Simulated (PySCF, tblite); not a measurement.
**C₇H₆FGaS: geometry, infrared bands and NMR shifts**

What infrared bands and NMR shifts should C₇H₆FGaS (`CC#Cc1s[c]([GaH2])cc1F`) show?

The runs use tblite 0.8.0 and PySCF 2.14.0, with density-fitted response routines of our own; the level of theory stands in each step. All values are computed, except where a source is named. Atoms count from 0, in the outputs and in this text.

### Step 1. The starting structure

16 atoms, charge 0, multiplicity 1; geometry from: force field or distance geometry start.

Bonds of the start (Å): C0–C1 1.45, C1–C2 1.24, C2–C3 1.43, C3–S4 1.56, S4–C5 1.79, C5–Ga6 2.17, C5–C7 1.36, C7–C8 1.34, C8–F9 1.39, C8–C3 1.38, C0–H10 1.13, C0–H11 1.10, C0–H12 1.13, Ga6–H13 1.55, Ga6–H14 1.62, C7–H15 1.12.

### Step 2. Relaxing the molecule with GFN2-xTB

What the job is given:

```
{"job": {"kind": "relax", "xc": "GFN2-xTB", "basis": "xTB"}, "charge": 0, "multiplicity": 1}
C     -4.317100     0.508400    -0.207400
C     -2.878000     0.321000    -0.171700
C     -1.652200     0.152200    -0.108200
C     -0.232300    -0.002400    -0.059600
S      0.754100     0.371900    -1.210900
C      2.301600    -0.096600    -0.451600
Ga     4.395700    -0.071100    -1.004600
C      1.863900    -0.543700     0.761200
C      0.543500    -0.508700     0.969200
F     -0.054800    -0.934400     2.151900
H     -4.585400     1.601500    -0.336400
H     -4.707100    -0.075100    -1.049500
H     -4.789200     0.230400     0.784700
H      5.416600    -1.183400    -0.656300
H      5.357200     1.169400    -0.590300
H      2.576000    -0.930500     1.527200
```

Started as:

```console
$ OMP_NUM_THREADS=1 python probes_run.py task.json out
```

One launch serves the whole session: the jobs run in the order shown.

The program printed:

```text
step      E/eV     max force
  0    -736.13670    8.019
  1    -736.84554    7.077
  2    -736.77921    7.474
  3    -737.14033    1.534
  4    -737.20598    0.977
  5    -737.28054    1.684
  6    -737.39948    1.309
  7    -737.44404    0.629
  8    -737.48931    0.561
  9    -737.51892    0.745
 10    -737.54384    0.529
 11    -737.55745    0.368
 12    -737.56706    0.380
 13    -737.57444    0.381
 14    -737.58306    0.347
 15    -737.59230    0.234
 16    -737.59933    0.208
 17    -737.60321    0.124
 18    -737.60557    0.118
 19    -737.60757    0.108
 20    -737.60908    0.122
 21    -737.61012    0.103
 22    -737.61098    0.087
 23    -737.61193    0.095
 24    -737.61327    0.129
 25    -737.61563    0.224
 26    -737.62024    0.306
 27    -737.62811    0.310
 28    -737.63501    0.265
 29    -737.64054    0.193
 30    -737.64566    0.160
 31    -737.64729    0.176
 32    -737.65089    0.171
 33    -737.65330    0.142
 34    -737.65599    0.137
 35    -737.65824    0.111
 36    -737.66076    0.140
 37    -737.66320    0.126
 38    -737.66513    0.168
 39    -737.66692    0.135
 40    -737.66906    0.111
 41    -737.67215    0.163
 42    -737.67406    0.156
 43    -737.67691    0.120
 44    -737.67847    0.078
 45    -737.67977    0.093
 46    -737.68069    0.087
 47    -737.68179    0.094
 48    -737.68309    0.099
 49    -737.68447    0.098
 50    -737.68644    0.125
 51    -737.68882    0.150
 52    -737.69181    0.152
 53    -737.69353    0.121
 54    -737.69577    0.132
 55    -737.69777    0.118
 56    -737.69992    0.155
 57    -737.70181    0.164
 58    -737.70418    0.205
 59    -737.70701    0.159
 60    -737.71128    0.100
 61    -737.71254    0.079
 62    -737.71415    0.087
 63    -737.71475    0.076
 64    -737.71551    0.077
 65    -737.71624    0.051
 66    -737.71686    0.068
 67    -737.71732    0.047
 68    -737.71781    0.056
 69    -737.71842    0.046
 70    -737.71892    0.054
 71    -737.71937    0.057
 72    -737.71990    0.054
 73    -737.72070    0.062
 74    -737.72159    0.056
 75    -737.72213    0.036
 76    -737.72233    0.036
 77    -737.72245    0.034
 78    -737.72263    0.030
 79    -737.72294    0.056
 80    -737.72344    0.080
 81    -737.72404    0.092
 82    -737.72455    0.083
 83    -737.72499    0.062
 84    -737.72555    0.063
 85    -737.72622    0.090
 86    -737.72681    0.079
 87    -737.72726    0.042
 88    -737.72765    0.050
 89    -737.72809    0.066
 90    -737.72852    0.066
 91    -737.72880    0.044
 92    -737.72896    0.031
 93    -737.72911    0.032
 94    -737.72932    0.050
 95    -737.72962    0.051
 96    -737.72987    0.037
 97    -737.73022    0.042
 98    -737.73067    0.052
 99    -737.73123    0.056
100    -737.73176    0.049
101    -737.73216    0.044
102    -737.73241    0.033
103    -737.73254    0.025
104    -737.73258    0.026
105    -737.73265    0.017
106    -737.73268    0.013
107    -737.73270    0.021
108    -737.73272    0.016
109    -737.73274    0.010
```

Step by step: (not every step is listed) (the energy doesn't fall at every step)

```csv
step,energy from step 0 (eV),largest force (eV/Å)
0,0.0000,8.0189
1,-0.7088,7.0774
2,-0.6425,7.4745
3,-1.0036,1.5342
4,-1.0693,0.9766
5,-1.1438,1.6841
6,-1.2628,1.3093
7,-1.3073,0.6288
8,-1.3526,0.5615
17,-1.4665,0.1243
26,-1.4835,0.3061
35,-1.5215,0.1110
44,-1.5418,0.0775
53,-1.5568,0.1215
62,-1.5774,0.0872
71,-1.5827,0.0569
80,-1.5867,0.0801
89,-1.5914,0.0659
98,-1.5940,0.0522
104,-1.5959,0.0255
105,-1.5960,0.0169
106,-1.5960,0.0134
107,-1.5960,0.0215
108,-1.5960,0.0157
109,-1.5960,0.0099
```

Distances of close pairs at the start and the end, largest changes first:

```csv
bond,before (Å),after (Å),change (Å)
C5–Ga6,2.166,1.986,-0.180
C3–S4,1.562,1.738,+0.177
C7–C8,1.337,1.405,+0.068
Ga6–H14,1.623,1.566,-0.057
C8–F9,1.392,1.344,-0.048
S4–C5,1.786,1.742,-0.044
C0–H12,1.133,1.090,-0.044
C0–H10,1.133,1.090,-0.043
```

The final coordinates are the input of the step that follows.

### Step 3. Vibrational analysis with GFN2-xTB

What the job is given:

```
{"job": {"kind": "ir", "xc": "GFN2-xTB", "basis": "xTB"}, "charge": 0, "multiplicity": 1}
C     -4.108389     0.647848    -0.322040
C     -2.700814     0.384909    -0.159744
C     -1.524215     0.170238    -0.013893
C     -0.157686    -0.067335     0.145204
S      1.022825     0.550066    -0.971737
C      2.343049    -0.154824    -0.080023
Ga     4.152955     0.133483    -0.844300
C      1.875301    -0.828691     1.018702
C      0.476413    -0.774113     1.139094
F     -0.186169    -1.368630     2.146159
H     -4.266872     1.712381    -0.495181
H     -4.497620     0.090307    -1.174173
H     -4.649384     0.348595     0.575119
H      5.437200    -0.480298    -0.185702
H      4.264719     0.990854    -2.150358
H      2.511089    -1.345847     1.720510
```

The program printed:

```text
mode    cm-1     km/mol
  1      20.3      0.01
  2      35.4      0.18
  3      44.6      0.24
  4      75.6      2.31
  5     107.2      0.81
  6     114.9      1.18
  7     210.1      0.40
  8     228.0     19.28
  9     253.2      0.48
 10     282.0      2.31
 11     305.5      1.85
 12     355.9      0.25
 13     380.1     76.35
 14     400.2     17.40
 15     420.9    186.10
 16     466.5     11.15
 17     487.1     25.92
 18     572.6      1.46
 19     596.8      4.29
 20     664.6    182.79
 21     679.5    289.09
 22     806.3     10.94
 23     857.9     63.73
 24     932.3     44.75
 25     994.8     50.65
 26    1016.8     11.02
 27    1023.0      1.68
 28    1116.0      6.72
 29    1263.4     26.98
 30    1367.4    119.37
 31    1383.8      5.20
 32    1429.7      8.86
 33    1444.3      7.61
 34    1445.2      6.69
 35    1552.1     58.62
 36    1615.8    296.53
 37    1665.5    659.56
 38    2356.0    163.97
 39    2998.8     16.42
 40    3003.9     18.68
 41    3011.7     22.87
 42    3086.8      5.78
```

Which atoms move in the most intense modes:

```csv
cm⁻¹,km/mol,atoms
380,76.3,"H13 33 %, H14 31 %, C2 21 %"
421,186.1,"H14 42 %, H13 39 %"
665,182.8,"C7 24 %, H14 21 %, S4 20 %, H13 13 %"
680,289.1,"H13 34 %, H14 31 %, S4 11 %, C7 11 %"
1367,119.4,"C8 56 %, C7 21 %, C5 14 %"
1616,296.5,"H13 58 %, H14 40 %"
1666,659.6,"H14 58 %, H13 40 %"
2356,164.0,"C1 50 %, C2 49 %"
```

### Step 4. Shielding tensors: PBE0/pcSseg-1

The job, as its differences from that of step 3:

```diff
@@ -1,2 +1,2 @@
-{"job": {"kind": "ir", "xc": "GFN2-xTB", "basis": "xTB"}, "charge": 0, "multiplicity": 1}
+{"job": {"kind": "nmr", "xc": "PBE0", "basis": "pcSseg-1"}, "charge": 0, "multiplicity": 1}
 C     -4.108389     0.647848    -0.322040
```

With the program's defaults for keys left out, this is: GIAO PBE0/pcSseg-1 NMR shielding, non-relativistic, gas phase.

The program printed:

```text
coarse grid: 70128 points
cycle   1  E = -2691.9669748167  dE =  1.171e+00  |g| = 1.072e+00  |ddm| = 4.666e+00
cycle   2  E = -2691.8989744713  dE =  6.800e-02  |g| = 1.267e+00  |ddm| = 1.577e+00
cycle   3  E = -2692.0817835857  dE = -1.828e-01  |g| = 1.226e-01  |ddm| = 9.760e-01
cycle   4  E = -2692.0825254024  dE = -7.418e-04  |g| = 9.863e-02  |ddm| = 1.681e-01
cycle   5  E = -2692.0846291083  dE = -2.104e-03  |g| = 2.064e-02  |ddm| = 9.229e-02
cycle   6  E = -2692.0847235274  dE = -9.442e-05  |g| = 6.165e-03  |ddm| = 2.304e-02
cycle   7  E = -2692.0847302671  dE = -6.740e-06  |g| = 1.444e-03  |ddm| = 6.925e-03
final grid: 147328 points
cycle   8  E = -2692.0847079541  dE =  9.335e-07  |g| = 2.368e-03  |ddm| = 5.313e-03
cycle   9  E = -2692.0847038890  dE =  4.065e-06  |g| = 4.492e-03  |ddm| = 7.831e-03
cycle  10  E = -2692.0847094035  dE = -5.515e-06  |g| = 4.464e-04  |ddm| = 5.241e-03
cycle  11  E = -2692.0847094461  dE = -4.260e-08  |g| = 9.587e-05  |ddm| = 4.713e-04
cycle  12  E = -2692.0847094482  dE = -2.172e-09  |g| = 1.780e-05  |ddm| = 9.791e-05
cycle  13  E = -2692.0847094483  dE = -6.048e-11  |g| = 5.121e-06  |ddm| = 1.955e-05
converged SCF energy = -2692.0847094483

GIAO shielding tensors (ppm)
atom      isotropic    diamagn.    paramagn.     s11        s22        s33       span
  0 C      180.545     254.244     -73.699    173.373    173.617    194.645     21.272
  1 C       76.625     267.754    -191.129      2.243     30.617    197.016    194.774
  2 C      111.607     240.964    -129.357     19.642     32.126    283.053    263.411
  3 C       61.660     273.063    -211.404      2.247     44.004    138.728    136.481
  4 S      224.324    1059.296    -834.972     62.783    244.626    365.563    302.780
  5 C       30.528     265.892    -235.364    -63.513     -7.561    162.659    226.172
  6 Ga    1241.934    2635.105   -1393.171   1050.496   1266.988   1408.319    357.823
  7 C       54.237     257.465    -203.228    -15.779     37.791    140.701    156.480
  8 C       15.462     247.233    -231.772    -49.341     31.954     63.772    113.112
  9 F      304.543     474.404    -169.861    193.018    299.259    421.353    228.335
 10 H       29.306      28.490       0.816     24.150     27.692     36.074     11.924
 11 H       29.301      28.267       1.035     24.227     27.539     36.139     11.912
 12 H       29.314      27.889       1.426     24.020     27.729     36.193     12.172
 13 H       25.250      26.264      -1.014     20.261     20.357     35.132     14.871
 14 H       25.455      26.698      -1.244     20.161     21.575     34.628     14.467
 15 H       24.222      31.344      -7.122     20.434     24.900     27.332      6.899
```

It took 2.1 min on 1 thread of Arm Neoverse N1, shared host; peak memory 1.1 GiB.

Shifts follow as δ = σ(reference) − σ, with reference shieldings (ppm) from runs at the same level and on the same kind of geometry: ¹H TMS 31.72, ¹³C TMS 186.9, ¹⁹F CFCl3 170.9, ³³S CS2 504. The references are single molecules in the gas phase, so shifts against H2O, NH3, PH3, H3PO4 or CFCl3 are not on the usual liquid scales and can be off by tens of ppm. Atoms listed in one row are averaged.

```csv
atoms,environment,σ (ppm),δ (ppm)
C8,aromatic carbon bearing fluorine,15.5,171.5
C5,substituted aromatic carbon next to the ring sulfur,30.5,156.4
C7,aromatic CH,54.2,132.7
C3,substituted aromatic carbon next to the ring sulfur,61.7,125.3
C1,alkyne carbon,76.6,110.3
C2,alkyne carbon,111.6,75.3
C0,propargylic methyl carbon,180.5,6.4
H15,hydrogen on an aromatic CH,24.22,7.50
"H13, H14",hydrogen on a Ga bonded to C,25.35,6.36
"H10, H11, H12",hydrogen on a propargylic methyl carbon,29.31,2.41
S4,aromatic ring sulfur,224,279
Ga6,"Ga bonded to C, 2 H",1242,–
F9,aryl fluorine,304.5,-133.6
```

The run also stored atomic charges by several schemes (e):

```csv
atoms,Mulliken,IAO,Hirshfeld,ESP fit
C0,-0.20,-0.44,-0.09,-0.56
C1,-0.24,-0.01,-0.03,0.20
C2,0.38,-0.08,-0.09,-0.26
C3,-0.76,-0.20,-0.05,-0.01
S4,0.37,0.37,0.11,0.05
C5,-0.67,-0.42,-0.16,-0.33
Ga6,0.63,0.51,0.41,0.75
C7,-0.04,-0.19,-0.09,-0.27
C8,0.41,0.27,0.07,0.31
F9,-0.26,-0.26,-0.08,-0.17
```

Mayer bond orders: C0–C1 1.25, C1–C2 2.21, C2–C3 0.95, C3–S4 1.17, S4–C5 1.14, C5–Ga6 0.71, C5–C7 1.51, C7–C8 1.34, C8–F9 1.00, C8–C3 1.45.

Ring of atoms C3, S4, C5, C7, C8: NICS(0) -13.5, NICS(1) -10.9, NICS(1)zz -23.2 ppm (means of both faces).

Orbitals, density, ELF and potential are computed afterwards from the orbital file.

Frontier orbitals at PBE0/pcSseg-1, with the share of their density that lies nearest to each atom:

```csv
orbital,energy (eV),lies on
HOMO,-6.51,"C1, C3, C5 about 20 % each; C2, C8 about 12 % each"
LUMO,-2.13,"Ga6 37 %; C3, C5 about 9 % each; H13, H14 about 9 % each"
```

ELF in a plane through or near 14 of the atoms.

Ten even steps from ' ' (0.00) to '@' (1.00):
```
                                                        
                                                        
                                                        
                        ::==--..                        
                ##@@++  ==%%%%++                        
              ::@@@@@@  ..######                        
              ..@@@@@@====####==                        
      ..++--    ==%%--++++**::  ..==--    @@@@::        
    ..@@@@@@..  ..**++++==%%**++**%%**::--@@@@##        
    **@@@@@@++--**======..++--%%::%%--##**@@@@==        
    ##@@@@@@....##----**==%%--%%**##@@%%::::**..        
    ++@@@@--****::####**--**--==##%%++%%--====          
      --==::++++..::--..%%--..  ++**++::==**--          
        ..++**++++  ::%%%%%%::  ..::..  ..::..          
        ..@@@@@@@@    ##@@%%..                          
        --@@@@@@@@    ::++--                            
          @@@@@@%%                                      
          ..----..                                      
                                                        
                                                        
```
The map spans 16.1 Å across and 10.3 Å up, centred on the molecule. Atoms in the plane (x, y in Å): C0 (4.1, -0.4), C1 (2.7, -0.2), C2 (1.5, 0.0), C3 (0.2, 0.1), S4 (-1.0, -1.2), C5 (-2.3, -0.1), Ga6 (-4.1, -1.0), C7 (-1.9, 1.2), C8 (-0.5, 1.3), F9 (0.1, 2.5), H12 (4.7, 0.5), H13 (-5.5, -0.2), H14 (-4.2, -2.6), H15 (-2.6, 2.0).

log10 of the density (e/Å³) in the same plane.

Ten even steps from ' ' (-4.0) to '@' (2.1):
```
                                                        
                                                        
                        ..::::..                        
                ..::::::--==++==::                      
              ::--====--++####++--                      
            ..--==**++==++##%%++--::....  ....          
      ......::--++##******##**++----::::::::::..        
    ..::::--::--++**%%####%%++========----====::..      
  ..::--==========**##****##**++++++++++++**++--::      
  ..--==++++++++++**##**++**%%**##************==::      
  ..--==**********####**********%%##@@######**--::      
  ..--==++**%%@@********%%**++++************++--::      
  ..::--==++%%%%++++++**@@**++====++++++++++++--..      
    ..::--++****++====******==----------====--::..      
    ..::--++****++--==++++++--::::::::::::--::..        
      ..--==++++==----------::..      ........          
      ..::--====--::::::::::..                          
        ..::::::::..                                    
          ........                                      
                                                        
```
The map spans 16.1 Å across and 10.3 Å up, centred on the molecule. Atoms in the plane (x, y in Å): C0 (4.1, -0.4), C1 (2.7, -0.2), C2 (1.5, 0.0), C3 (0.2, 0.1), S4 (-1.0, -1.2), C5 (-2.3, -0.1), Ga6 (-4.1, -1.0), C7 (-1.9, 1.2), C8 (-0.5, 1.3), F9 (0.1, 2.5), H12 (4.7, 0.5), H13 (-5.5, -0.2), H14 (-4.2, -2.6), H15 (-2.6, 2.0).

On the surface of density 0.002 e/bohr³ the electrostatic potential runs from -0.83 V near F9 to 2.51 V near Ga6.

### Step 5. Results

| quantity | value |
| --- | --- |
| strongest single infrared mode (GFN2-xTB) | 1666 cm⁻¹, 660 km/mol |
| zero-point energy (GFN2-xTB) | 58.7 kcal/mol |
| ¹³C shifts against TMS (PBE0/pcSseg-1) | 171.5, 156.4, 132.7, 125.3, 110.3, 75.3, 6.4 ppm |
| ¹H shifts against TMS (PBE0/pcSseg-1, means over atoms taken as alike) | 7.50, 6.36, 2.41 ppm |
| ³³S shifts against CS2 (PBE0/pcSseg-1) | 279 ppm |
| ¹⁹F shifts against CFCl3 (PBE0/pcSseg-1) | -133.6 ppm |
| shieldings of Ga (PBE0/pcSseg-1) | Ga6 1241.9 ppm |
| surface potential, least and greatest | -0.83 V and 2.51 V |

**Reading.** Relaxing lowered the energy by 1.596 eV in 109 steps; the close pair that moved most is C5–Ga6, from 2.166 to 1.986 Å. No mode is imaginary among the 42: a minimum at this level. The strongest single mode, at 1666 cm⁻¹, moves mainly H14 and H13. Unscaled tight-binding wavenumbers are off by several per cent, some by more. Its intensities can rank the bands wrongly. At PBE0/pcSseg-1: The widest tensor belongs to Ga6: span 358 ppm, with a paramagnetic part of -1393 ppm. NICS(1)zz of -23 ppm above the planar ring from C3 marks a diatropic (aromatic) ring current. By nearest atom (PBE0/pcSseg-1), the HOMO sits on C1, C3, C5 about 20 % each; C2, C8 about 12 % each and the LUMO on Ga6 37 %; C3, C5 about 9 % each. Spin-orbit coupling is left out, which matters for shieldings and couplings at and beside the heavy atoms.
